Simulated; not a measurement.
# BW: the cost of one run

Program: an electronic-structure code. Level of theory: DFT PBE, scalar-relativistic, plane waves, PAW. These are calculated values, not measurements.

2 further runs of the same task are left out: 2 set aside as unsound or not needed.

## (1) The structure to begin with

It takes space group I4_1/amd (No. 141, tetragonal). The conventional cell has a = 3.142 Å, b = 3.142 Å, c = 16.988 Å, α = 90.00°, β = 90.00°, γ = 90.00°. B (site symmetry 2mm) is surrounded by 2 B at 1.89 Å and 7 W at 2.33 to 2.50 Å. W (site symmetry 2mm) has 7 B at 2.33 to 2.50 Å as nearest neighbours.

Structure file:

```
CELL_PARAMETERS angstrom
-1.57123 1.57123 8.49409
1.57123 -1.57123 8.49409
1.57123 1.57123 -8.49409
ATOMIC_POSITIONS crystal
B 0.34389 0.34389 0.00000
B 0.09389 0.59389 0.50000
B 0.40611 0.90611 0.50000
B 0.65611 0.65611 0.00000
W 0.19688 0.19688 0.00000
W 0.94688 0.44688 0.50000
W 0.55312 0.05312 0.50000
W 0.80312 0.80312 0.00000
```

It is the result of an earlier relaxation at this level (volume 10.48 Å³/atom; gap on the mesh: none (metal)).

## (2) Electronic structure at the relaxed geometry

Input file input.yaml:

```yaml
crystal:
  lattice:
    - [-1.5712261465, 1.5712261465, 8.4940911262]
    - [1.5712261465, -1.5712261465, 8.4940911262]
    - [1.5712261465, 1.5712261465, -8.4940911262]
  atoms:
    - { symbol: B, position: [0.3438858977, 0.3438858977, 0.0] }
    - { symbol: B, position: [0.0938858977, 0.5938858977, 0.5] }
    - { symbol: B, position: [0.4061141023, 0.9061141023, 0.5] }
    - { symbol: B, position: [0.6561141023, 0.6561141023, 0.0] }
    - { symbol: W, position: [0.1968768177, 0.1968768177, 0.0] }
    - { symbol: W, position: [0.9468768177, 0.4468768177, 0.5] }
    - { symbol: W, position: [0.5531231823, 0.0531231823, 0.5] }
    - { symbol: W, position: [0.8031231823, 0.8031231823, 0.0] }
basis:
  ecutwfc: 420
kpoints:
  mp_grid: { grid: [16, 16, 16] }
  band_path:
    path:
      - [[0.0, 0.0, 0.0], [0.0, 0.0, 0.5], [0.25, 0.25, 0.25], [0.0, 0.5, 0.0], [0.0, 0.0, 0.0], [0.5, 0.5, -0.5], [0.25855428, 0.74144572, -0.25855428]]
      - [[-0.25855428, 0.25855428, 0.25855428], [0.0, 0.0, 0.0]]
      - [[0.0, 0.0, 0.5], [-0.01710856, 0.01710856, 0.5]]
      - [[0.5, 0.5, -0.01710856], [0.5, 0.5, -0.5]]
    npoints: 14
hamiltonian:
  xc: pbe
scf:
  occupations: { method: gaussian, width: 0.1 }
  n_extra_bands: 20
output:
  forces: true
  stress: true
  eigenvalues: true
  populations: true
  dos: { projected: true, de: 0.02, nscf_kmesh: { grid: [24, 24, 24] } }
  bader: true
  write_density: true
  write_potential: true
  elf: true
  volumetric_format: npy
```

Run with:

```
$ dft run input.yaml --threads 2 --pin off --max-ram 5120MiB --backend cpu --events-out ev --progress --plain --runs-dir out
```

What time and memory should one allow on 2 threads of an x86-64 CPU, shared host?

About 3.3 min, with a peak of 2.6 GiB.
